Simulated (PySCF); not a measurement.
# TbF₂ (+2): ligand-field states, part 2 of 2

PySCF 2.14.0. Atoms count from 0.

## (5) Ligand-field states: state-averaged CASSCF (bond angle at 150°)

The job: settings as JSON, then the geometry in Å.

```
{"job": {"kind": "lf", "basis": {"metal": "x2c-TZVPall", "ligand": "x2c-SVPall"}, "nevpt": false, "roots": {"8": 1, "6": 48, "4": 120, "2": 113}, "reuse": true}, "charge": 2, "metal": "Tb", "open_shell": "f7"}
Tb     0.000000     0.000000     0.000000
F      0.471051     0.000000     1.757985
F      0.471051     0.000000    -1.757985
```

Level: state-averaged CASSCF of the metal f shell, state-interaction spin-orbit coupling.

What it wrote:

```text
basis functions 132, electrons 81, active (7e, 7o)
start from the orbitals of the previous structure
stage 1: DIIS on the effective Fock matrix, level shift 0.30
cycle   1  E = -11901.6410766261  dE = -1.190e+04  max|g| = 4.025e+01
cycle   2  E = -11902.6899350535  dE = -1.049e+00  max|g| = 4.644e-01
cycle   3  E = -11902.2376464778  dE =  4.523e-01  max|g| = 7.087e-01
cycle   4  E = -11902.4426109106  dE = -2.050e-01  max|g| = 4.740e-01
cycle   5  E = -11900.7865563696  dE =  1.656e+00  max|g| = 1.703e+00
cycle   6  E = -11898.7427071873  dE =  2.044e+00  max|g| = 1.864e+00
cycle   7  E = -11896.9369256548  dE =  1.806e+00  max|g| = 3.131e+00
cycle   8  E = -11893.9910543734  dE =  2.946e+00  max|g| = 3.280e+00
cycle   9  E = -11892.9996783575  dE =  9.914e-01  max|g| = 3.277e+00
cycle  10  E = -11892.5972986080  dE =  4.024e-01  max|g| = 3.510e+00
cycle  11  E = -11892.3257918272  dE =  2.715e-01  max|g| = 3.565e+00
cycle  12  E = -11891.6917469745  dE =  6.340e-01  max|g| = 3.681e+00
cycle  13  E = -11891.5353791440  dE =  1.564e-01  max|g| = 3.694e+00
cycle  14  E = -11891.4820330169  dE =  5.335e-02  max|g| = 3.708e+00
cycle  15  E = -11896.9409873198  dE = -5.459e+00  max|g| = 2.210e+00
stage 2: quasi-Newton rotations from the point of smallest gradient
cycle  17  E = -11902.7599695420  dE = -7.003e-02  max|g| = 9.785e-02
cycle  18  E = -11902.7632667136  dE = -3.297e-03  max|g| = 1.064e-01
cycle  19  E = -11902.7707247962  dE = -7.458e-03  max|g| = 1.611e-02
cycle  20  E = -11902.7710803462  dE = -3.555e-04  max|g| = 7.789e-03
cycle  21  E = -11902.7711896765  dE = -1.093e-04  max|g| = 2.942e-03
cycle  22  E = -11902.7712028029  dE = -1.313e-05  max|g| = 8.360e-04
cycle  23  E = -11902.7712054947  dE = -2.692e-06  max|g| = 1.495e-04
cycle  24  E = -11902.7712055483  dE = -5.366e-08  max|g| = 6.453e-05
cycle  25  E = -11902.7712055594  dE = -1.105e-08  max|g| = 2.043e-05
cycle  26  E = -11902.7712055603  dE = -8.840e-10  max|g| = 7.219e-06
converged average energy = -11902.7712055603

 mult deg   label        CASSCF/cm-1   NEVPT2/cm-1
   8   1   8A2                 0.0
   6   1   6A1             41120.0
   6   1   6B2             41550.2
   6   1   6B1             42715.7
   6   1   6A2             44546.1
   6   1   6B1             44567.6
   6   1   6A1             44883.9
   6   1   6B2             44889.3
   6   1   6A2             45030.4
   6   1   6B1             45227.5
   6   1   6A2             45227.6
   6   1   6B2             45489.8
   6   1   6A1             45489.8
   6   1   6B2             45545.1
   6   1   6B1             45820.2
   6   1   6A2             45820.2
   6   1   6A1             45846.0
   6   1   6B1             50240.8
   6   1   6A2             50258.8
   6   1   6A2             50480.4
   6   1   6B2             51428.0
   6   1   6A1             51567.2
   6   1   6B2             62334.5
   6   1   6A1             62335.4
   6   1   6B1             66613.2
   6   1   6A2             66618.1
   6   1   6B2             67062.4
   6   1   6A1             67368.2
   6   1   6A2             67672.0
   6   1   6B1             68127.7
   6   1   6A2             68128.0
   4   1   4B2             68401.5
   4   1   4A1             68623.0
   4   1   4B2             68778.5
   4   1   4A1             68778.5
   4   1   4B1             68812.3
   4   1   4A2             68812.4
   4   1   4B1             68836.6
   4   1   4A2             68872.6
   4   1   4B1             69033.1
   4   1   4A2             69033.1
   4   1   4B2             69036.7
   4   1   4A1             69037.4
   4   1   4A2             69244.5
   4   1   4B1             69250.8
   4   1   4B2             69350.5
   4   1   4A1             69353.5
   4   1   4B2             69381.8
   4   1   4A1             69381.8
   4   1   4A2             69413.5
   4   1   4B1             69448.2
   4   1   4B1             69486.1
   4   1   4A2             69486.1
   4   1   4A1             69612.5
   4   1   4A2             69805.1
   4   1   4B2             69840.2
   4   1   4A2             69901.3
   6   1   6B1             70037.5
   6   1   6B2             70571.5
   6   1   6A1             70818.9

spin-orbit levels / cm-1
      0.00  x2  8A2 0.97
      4.02  x2  8A2 0.97
      6.79  x2  8A2 0.97
      8.73  x2  8A2 0.97
  39194.51  x2  6A1 0.45 6B2 0.36 4B1 0.03
  39555.00  x2  6A1 0.49 6B2 0.33 6B1 0.03
  40016.19  x2  6A1 0.64 6B2 0.20 6B1 0.04
  40728.93  x2  6B2 0.64 6A1 0.22 6A2 0.03
  41356.31  x2  6B2 0.42 6A1 0.30 6B1 0.19
  41507.82  x2  6B1 0.81 6A2 0.09
  41549.01  x2  6B1 0.80 6A2 0.04
  41702.94  x2  6B1 0.64 6B2 0.10 6A1 0.06
  42171.80  x2  6B2 0.47 6A1 0.41 6A1 0.03
  44010.39  x2  6A2 0.24 6B1 0.22 6A1 0.12
  44108.41  x2  6A2 0.32 6B1 0.26 6B2 0.09
  44126.98  x2  6B1 0.30 6A2 0.25 6A1 0.10
  44239.11  x2  6A2 0.48 6B1 0.47
  44415.81  x2  6A2 0.25 6B1 0.23 6A2 0.22
  44551.96  x2  6B1 0.16 6B2 0.15 6A2 0.15
  44591.62  x2  6A1 0.38 6B2 0.38 6B1 0.05
  44660.71  x2  6A1 0.47 6B2 0.46
  44689.30  x2  6A2 0.19 6B1 0.19 6A1 0.10
  44906.33  x2  6A2 0.45 6A2 0.17 6B1 0.16
  44943.37  x2  6A2 0.35 6A1 0.14 6B2 0.13
  44981.66  x2  6B2 0.17 6A1 0.16 6B1 0.14
  45102.06  x2  6B2 0.24 6A2 0.10 6B1 0.10
  45123.29  x2  6B1 0.45 6A2 0.45
  45176.05  x2  6B1 0.17 6A2 0.17 6A1 0.11
  45187.79  x2  6B1 0.45 6A2 0.45
  45239.67  x2  6A2 0.34 6A2 0.16 6B1 0.11
```

It took 36 s on 1 thread of Arm Neoverse N1, shared host; peak memory 0.62 GiB.

From this job:

| quantity | value |
| --- | --- |
| spin-orbit constant ζ | 1834 cm⁻¹ |

Powder susceptibility:

| T (K) | χT (cm³ K/mol) | μ(eff) |
| --- | --- | --- |
| 2 | 7.123 | 7.55 |
| 20 | 7.821 | 7.91 |
| 100 | 7.835 | 7.92 |
| 300 | 7.835 | 7.92 |

## (6) Ligand-field states: state-averaged CASSCF (bond angle at 135°)

Settings changed since step 5:

```diff
@@ -2,3 +2,3 @@
 Tb     0.000000     0.000000     0.000000
-F      0.471051     0.000000     1.757985
-F      0.471051     0.000000    -1.757985
+F      0.696484     0.000000     1.681461
+F      0.696484     0.000000    -1.681461
```

Method: state-averaged CASSCF of the metal f shell, state-interaction spin-orbit coupling.

What it wrote:

```text
basis functions 132, electrons 81, active (7e, 7o)
start from the orbitals of the previous structure
stage 1: DIIS on the effective Fock matrix, level shift 0.30
cycle   1  E = -11900.4874466433  dE = -1.190e+04  max|g| = 6.033e+01
cycle   2  E = -11902.6187347042  dE = -2.131e+00  max|g| = 6.208e-01
cycle   3  E = -11902.0252315221  dE =  5.935e-01  max|g| = 1.074e+00
cycle   4  E = -11901.4725724780  dE =  5.527e-01  max|g| = 1.348e+00
cycle   5  E = -11896.9681849948  dE =  4.504e+00  max|g| = 3.058e+00
cycle   6  E = -11892.9550507934  dE =  4.013e+00  max|g| = 3.792e+00
cycle   7  E = -11893.7740005119  dE = -8.189e-01  max|g| = 3.360e+00
cycle   8  E = -11895.6566095347  dE = -1.883e+00  max|g| = 3.268e+00
cycle   9  E = -11896.7641645201  dE = -1.108e+00  max|g| = 3.137e+00
cycle  10  E = -11897.4700030228  dE = -7.058e-01  max|g| = 2.982e+00
cycle  11  E = -11898.6026377500  dE = -1.133e+00  max|g| = 2.605e+00
cycle  12  E = -11899.2348960938  dE = -6.323e-01  max|g| = 2.345e+00
cycle  13  E = -11901.5708749248  dE = -2.336e+00  max|g| = 1.204e+00
cycle  14  E = -11902.5492576055  dE = -9.784e-01  max|g| = 2.905e-01
cycle  15  E = -11902.5824378085  dE = -3.318e-02  max|g| = 3.878e-01
stage 2: quasi-Newton rotations from the point of smallest gradient
cycle  17  E = -11902.7207492991  dE = -1.715e-01  max|g| = 2.438e-01
cycle  19  E = -11902.7625976835  dE = -4.185e-02  max|g| = 1.878e-01
cycle  20  E = -11902.7791570174  dE = -1.656e-02  max|g| = 4.196e-02
cycle  21  E = -11902.7822768027  dE = -3.120e-03  max|g| = 2.027e-02
cycle  22  E = -11902.7825930700  dE = -3.163e-04  max|g| = 8.361e-03
cycle  23  E = -11902.7826239233  dE = -3.085e-05  max|g| = 2.424e-03
cycle  24  E = -11902.7826276418  dE = -3.719e-06  max|g| = 5.503e-04
cycle  25  E = -11902.7826281331  dE = -4.913e-07  max|g| = 2.316e-04
cycle  26  E = -11902.7826282020  dE = -6.895e-08  max|g| = 1.102e-04
cycle  27  E = -11902.7826282078  dE = -5.773e-09  max|g| = 3.341e-05
cycle  28  E = -11902.7826282085  dE = -6.821e-10  max|g| = 1.068e-05
cycle  29  E = -11902.7826282086  dE = -7.276e-11  max|g| = 6.285e-06
converged average energy = -11902.7826282086

 mult deg   label        CASSCF/cm-1   NEVPT2/cm-1
   8   1   8A2                 0.0
   6   1   6A1             42092.4
   6   1   6B2             42518.8
   6   1   6B1             42904.0
   6   1   6A2             45321.3
   6   1   6B1             45338.6
   6   1   6A1             45365.4
   6   1   6B2             45421.1
   6   1   6A2             45528.3
   6   1   6B1             45529.8
   6   1   6B2             45540.5
   6   1   6A2             45573.3
   6   1   6A1             45751.8
   6   1   6B2             45752.5
   6   1   6A1             45831.2
   6   1   6B1             45971.5
   6   1   6A2             45971.5
   6   1   6A2             50901.7
   6   1   6B1             50930.8
   6   1   6A2             50998.2
   6   1   6B2             51367.5
   6   1   6A1             51638.2
   6   1   6B2             64870.4
   6   1   6A1             64874.8
   6   1   6B1             66900.3
   6   1   6A2             66917.1
   6   1   6B2             67733.8
   6   1   6A1             68113.8
   6   1   6A2             68422.8
   6   1   6B1             68675.6
   6   1   6A2             68682.7
   4   1   4B2             69613.1
   4   1   4B1             69658.4
   4   1   4A2             69734.2
   4   1   4A1             69751.1
   4   1   4B2             69751.3
   4   1   4B1             69801.5
   4   1   4A2             69802.0
   4   1   4A1             69827.6
   4   1   4A2             69866.9
   4   1   4B1             69867.1
   4   1   4B2             69885.6
   4   1   4A1             69885.9
   4   1   4B2             69923.7
   4   1   4A1             69943.3
   4   1   4A2             69953.0
   4   1   4B1             70017.8
   4   1   4A2             70017.8
   4   1   4B1             70030.7
   4   1   4A1             70043.9
   4   1   4A2             70110.0
   4   1   4B2             70120.7
   4   1   4B1             70188.0
   4   1   4A1             70188.2
   6   1   6B1             70230.2
   4   1   4A2             70232.7
   4   1   4B2             70363.9
   4   1   4A2             70365.3
   6   1   6B2             70453.3
   6   1   6A1             70858.8

spin-orbit levels / cm-1
      0.00  x2  8A2 0.97
      3.05  x2  8A2 0.97
      5.08  x2  8A2 0.97
      6.84  x2  8A2 0.97
  40072.01  x2  6A1 0.45 6B2 0.36 4B1 0.03
  40482.41  x2  6A1 0.49 6B2 0.33 6B1 0.04
  40948.86  x2  6A1 0.65 6B2 0.19 6B1 0.04
  41622.34  x2  6B2 0.61 6A1 0.20 6A2 0.04
  41738.81  x2  6B1 0.82 6A2 0.09
  41767.87  x2  6B1 0.80 6B2 0.05 6B2 0.04
  41806.36  x2  6B1 0.83 6A1 0.06
  42228.12  x2  6B2 0.52 6A1 0.36
  42846.15  x2  6B2 0.48 6A1 0.41 6A1 0.04
  44627.68  x2  6A1 0.17 6B1 0.15 6B1 0.13
  44705.63  x2  6A2 0.23 6B2 0.15 6B1 0.11
  44769.77  x2  6B1 0.12 6A2 0.12 6A1 0.11
  44890.66  x2  6A2 0.20 6B2 0.19 6A2 0.18
  45133.92  x2  6A1 0.22 6B2 0.21 6B1 0.12
  45179.93  x2  6B1 0.30 6A2 0.29 6A2 0.12
  45220.58  x2  6A2 0.39 6B1 0.30 6A1 0.08
  45248.48  x2  6B1 0.31 6A2 0.23 6B2 0.09
  45274.05  x2  6A1 0.44 6B2 0.40
  45318.54  x2  6A1 0.25 6B2 0.23 6B2 0.12
  45373.14  x2  6B2 0.27 6A2 0.17 6B1 0.14
  45416.76  x2  6A2 0.24 6B1 0.14 6B2 0.14
  45423.49  x2  6A2 0.23 6B2 0.13 6B2 0.11
  45437.38  x2  6B1 0.45 6A2 0.41
  45443.21  x2  6B2 0.49 6A2 0.15 6B1 0.09
  45521.48  x2  6B1 0.39 6A2 0.35 6B2 0.05
  45530.45  x2  6A2 0.19 6B2 0.12 6A1 0.11
```

Wall time 36 s (1 thread of Arm Neoverse N1, shared host); peak memory 0.6 GiB.

From this job:

| quantity | value |
| --- | --- |
| spin-orbit constant ζ | 1837 cm⁻¹ |

Powder susceptibility:

| T (K) | χT (cm³ K/mol) | μ(eff) |
| --- | --- | --- |
| 2 | 7.299 | 7.64 |
| 20 | 7.828 | 7.91 |
| 100 | 7.836 | 7.92 |
| 300 | 7.836 | 7.92 |

## (7) Ligand-field states: state-averaged CASSCF (bond angle at 120°)

Settings changed since step 6:

```diff
@@ -2,3 +2,3 @@
 Tb     0.000000     0.000000     0.000000
-F      0.696484     0.000000     1.681461
-F      0.696484     0.000000    -1.681461
+F      0.910000     0.000000     1.576166
+F      0.910000     0.000000    -1.576166
```

Method: state-averaged CASSCF of the metal f shell, state-interaction spin-orbit coupling.

What it wrote:

```text
basis functions 132, electrons 81, active (7e, 7o)
start from the orbitals of the previous structure
stage 1: DIIS on the effective Fock matrix, level shift 0.30
cycle   1  E = -11900.4593170797  dE = -1.190e+04  max|g| = 6.395e+01
cycle   2  E = -11902.6414845942  dE = -2.182e+00  max|g| = 5.702e-01
cycle   3  E = -11902.1335960703  dE =  5.079e-01  max|g| = 7.754e-01
cycle   4  E = -11902.1777927353  dE = -4.420e-02  max|g| = 8.858e-01
cycle   5  E = -11899.1772492469  dE =  3.001e+00  max|g| = 2.349e+00
cycle   6  E = -11895.5010399891  dE =  3.676e+00  max|g| = 3.156e+00
cycle   7  E = -11893.3090201775  dE =  2.192e+00  max|g| = 3.238e+00
cycle   8  E = -11893.3593626143  dE = -5.034e-02  max|g| = 3.230e+00
cycle   9  E = -11894.0584724669  dE = -6.991e-01  max|g| = 3.508e+00
cycle  10  E = -11894.1723544399  dE = -1.139e-01  max|g| = 3.549e+00
cycle  11  E = -11893.5741789824  dE =  5.982e-01  max|g| = 3.262e+00
cycle  12  E = -11893.5379220327  dE =  3.626e-02  max|g| = 3.244e+00
cycle  13  E = -11894.7268357377  dE = -1.189e+00  max|g| = 2.990e+00
cycle  14  E = -11897.1142355180  dE = -2.387e+00  max|g| = 3.070e+00
cycle  15  E = -11901.7262241096  dE = -4.612e+00  max|g| = 5.329e-01
stage 2: quasi-Newton rotations from the point of smallest gradient
cycle  17  E = -11902.0933024724  dE = -3.671e-01  max|g| = 5.075e-01
cycle  18  E = -11902.3235351846  dE = -2.302e-01  max|g| = 3.477e-01
cycle  20  E = -11902.6203097770  dE = -2.968e-01  max|g| = 1.956e-01
cycle  21  E = -11902.7491337313  dE = -1.288e-01  max|g| = 1.362e-01
cycle  23  E = -11902.7775213798  dE = -2.839e-02  max|g| = 9.939e-02
cycle  24  E = -11902.7885832198  dE = -1.106e-02  max|g| = 4.275e-02
cycle  25  E = -11902.7899606025  dE = -1.377e-03  max|g| = 1.066e-02
cycle  26  E = -11902.7901186407  dE = -1.580e-04  max|g| = 3.549e-03
cycle  27  E = -11902.7901284617  dE = -9.821e-06  max|g| = 6.608e-04
cycle  28  E = -11902.7901302432  dE = -1.782e-06  max|g| = 8.364e-04
cycle  29  E = -11902.7901304170  dE = -1.738e-07  max|g| = 2.354e-04
cycle  30  E = -11902.7901304409  dE = -2.393e-08  max|g| = 1.735e-05
cycle  31  E = -11902.7901304419  dE = -9.695e-10  max|g| = 5.554e-06
converged average energy = -11902.7901304419

 mult deg   label        CASSCF/cm-1   NEVPT2/cm-1
   8   1   8A2                 0.0
   6   1   6A1             42604.7
   6   1   6B2             42755.2
   6   1   6B1             43005.3
   6   1   6B1             45667.9
   6   1   6B2             45668.1
   6   1   6A1             45679.2
   6   1   6A2             45707.7
   6   1   6A2             45731.3
   6   1   6B1             45747.9
   6   1   6A2             45841.0
   6   1   6A1             45893.4
   6   1   6B2             45904.9
   6   1   6B2             45913.6
   6   1   6A1             45939.4
   6   1   6B1             46046.7
   6   1   6A2             46046.7
   6   1   6A2             51219.1
   6   1   6B2             51285.4
   6   1   6B1             51354.5
   6   1   6A2             51474.9
   6   1   6A1             51677.1
   6   1   6B2             66877.0
   6   1   6A1             66881.0
   6   1   6B1             67125.4
   6   1   6A2             67144.4
   6   1   6B2             68358.7
   6   1   6A1             68606.4
   6   1   6A2             68915.9
   6   1   6B1             69142.6
   6   1   6A2             69178.8
   4   1   4A2             70028.1
   4   1   4B1             70039.9
   4   1   4B2             70108.9
   4   1   4A1             70108.9
   4   1   4A1             70210.7
   4   1   4A2             70212.3
   4   1   4B1             70212.4
   4   1   4A1             70222.6
   4   1   4B2             70235.5
   4   1   4A2             70251.3
   4   1   4B2             70294.7
   4   1   4A1             70294.7
   4   1   4B2             70313.1
   4   1   4B1             70334.1
   4   1   4A2             70349.2
   4   1   4B1             70350.0
   4   1   4A2             70369.1
   4   1   4B1             70372.8
   4   1   4A2             70387.8
   6   1   6B1             70399.4
   4   1   4A1             70411.7
   4   1   4B2             70446.9
   4   1   4A2             70455.7
   6   1   6B2             70468.7
   4   1   4A1             70484.6
   4   1   4B1             70496.7
   4   1   4B2             70609.4
   4   1   4A2             70615.8
   6   1   6A1             70935.7

spin-orbit levels / cm-1
      0.00  x2  8A2 0.97
      1.68  x2  8A2 0.97
      2.79  x2  8A2 0.97
      3.53  x2  8A2 0.97
  40581.50  x2  6A1 0.43 6B2 0.37 4B1 0.03
  40965.86  x2  6A1 0.44 6B2 0.36 6B1 0.04
  41377.34  x2  6A1 0.44 6B2 0.32 6B1 0.06
  41724.06  x2  6B1 0.39 6A1 0.30 6B2 0.11
  41863.21  x2  6B1 0.78 6A2 0.06 6A1 0.05
  41895.74  x2  6B1 0.81 6A1 0.06 6A2 0.03
  42036.08  x2  6B2 0.41 6B1 0.33 6A1 0.13
  42469.66  x2  6B2 0.48 6A1 0.33 6B1 0.09
  42935.06  x2  6B2 0.47 6A1 0.41 6A1 0.03
  44931.73  x2  6B1 0.23 6A1 0.22 6B2 0.10
  44972.30  x2  6A2 0.18 6B2 0.15 6A1 0.12
  45056.94  x2  6A2 0.15 6A1 0.14 6B1 0.12
  45122.87  x2  6A2 0.17 6B2 0.15 6B1 0.14
  45412.33  x2  6B1 0.11 6B2 0.11 6A2 0.10
  45471.88  x2  6A2 0.18 6B1 0.17 6B1 0.13
  45538.64  x2  6B2 0.17 6B1 0.15 6A2 0.14
  45574.30  x2  6A2 0.16 6B2 0.14 6A2 0.13
  45596.88  x2  6B1 0.27 6A1 0.19 6A2 0.17
  45607.08  x2  6A2 0.24 6A1 0.23 6B2 0.14
  45626.97  x2  6B2 0.20 6A1 0.17 6B1 0.15
  45637.87  x2  6B1 0.28 6B1 0.21 6A1 0.15
  45662.72  x2  6B1 0.22 6B2 0.16 6B1 0.15
  45677.31  x2  6B2 0.24 6A1 0.19 6B1 0.18
  45754.84  x2  6B2 0.41 6A2 0.15 6A2 0.15
  45773.98  x2  6A2 0.21 6A2 0.16 6B1 0.13
  45784.70  x2  6A1 0.26 6A2 0.14 6B1 0.12
```

Wall time 37 s (1 thread of Arm Neoverse N1, shared host); peak memory 0.61 GiB.

Key values:

| quantity | value |
| --- | --- |
| spin-orbit constant ζ | 1837 cm⁻¹ |

Powder susceptibility:

| T (K) | χT (cm³ K/mol) | μ(eff) |
| --- | --- | --- |
| 2 | 7.621 | 7.81 |
| 20 | 7.834 | 7.92 |
| 100 | 7.837 | 7.92 |
| 300 | 7.837 | 7.92 |

## (8) The runs side by side

From the CASSCF states (cm⁻¹; the spread is that of the fitted one-electron ligand-field levels):

| step | setting | ground state | next state | orbital spread | ζ | μ(eff), 300 K |
| --- | --- | --- | --- | --- | --- | --- |
| 2 | as given | 8Sigmau- | 6Piu at 39517 | 12208 | 1827 | 7.92 |
| 3 | bond angle at 170 | 8A2 | 6A1 at 39749 | 11743 | 1828 | 7.92 |
| 4 | bond angle at 160 | 8A2 | 6A1 at 40356 | 10494 | 1831 | 7.92 |
| 5 | bond angle at 150 | 8A2 | 6A1 at 41120 | 8800 | 1834 | 7.92 |
| 6 | bond angle at 135 | 8A2 | 6A1 at 42092 | 6143 | 1837 | 7.92 |
| 7 | bond angle at 120 | 8A2 | 6A1 at 42605 | 4608 | 1837 | 7.92 |

## (9) What came out

What follows sums up all 2 parts.

| quantity | value |
| --- | --- |
| spin-orbit constant ζ (step 2, state-averaged CASSCF) | 1827 cm⁻¹ |
| ground multiplicity, μ(eff) at 300 K (step 2, 2 donors at 1.82 Å) | 8, 7.92 μB |
| ground multiplicity, μ(eff) at 300 K (step 3, 2 donors at 1.82 Å) | 8, 7.92 μB |
| ground multiplicity, μ(eff) at 300 K (step 4, 2 donors at 1.82 Å) | 8, 7.92 μB |
| ground multiplicity, μ(eff) at 300 K (step 5, 2 donors at 1.82 Å) | 8, 7.92 μB |
| ground multiplicity, μ(eff) at 300 K (step 6, 2 donors at 1.82 Å) | 8, 7.92 μB |
| ground multiplicity, μ(eff) at 300 K (step 7, 2 donors at 1.82 Å) | 8, 7.92 μB |

In step 2, χT goes from 7.02 at 2 K to 7.83 cm³ K/mol at 300 K, as higher levels fill or mix in. The spread of the ligand-field levels runs from 4608 cm⁻¹ (bond angle at 120) to 12208 cm⁻¹ (as given); μ(eff) at 300 K: 7.92 μB.
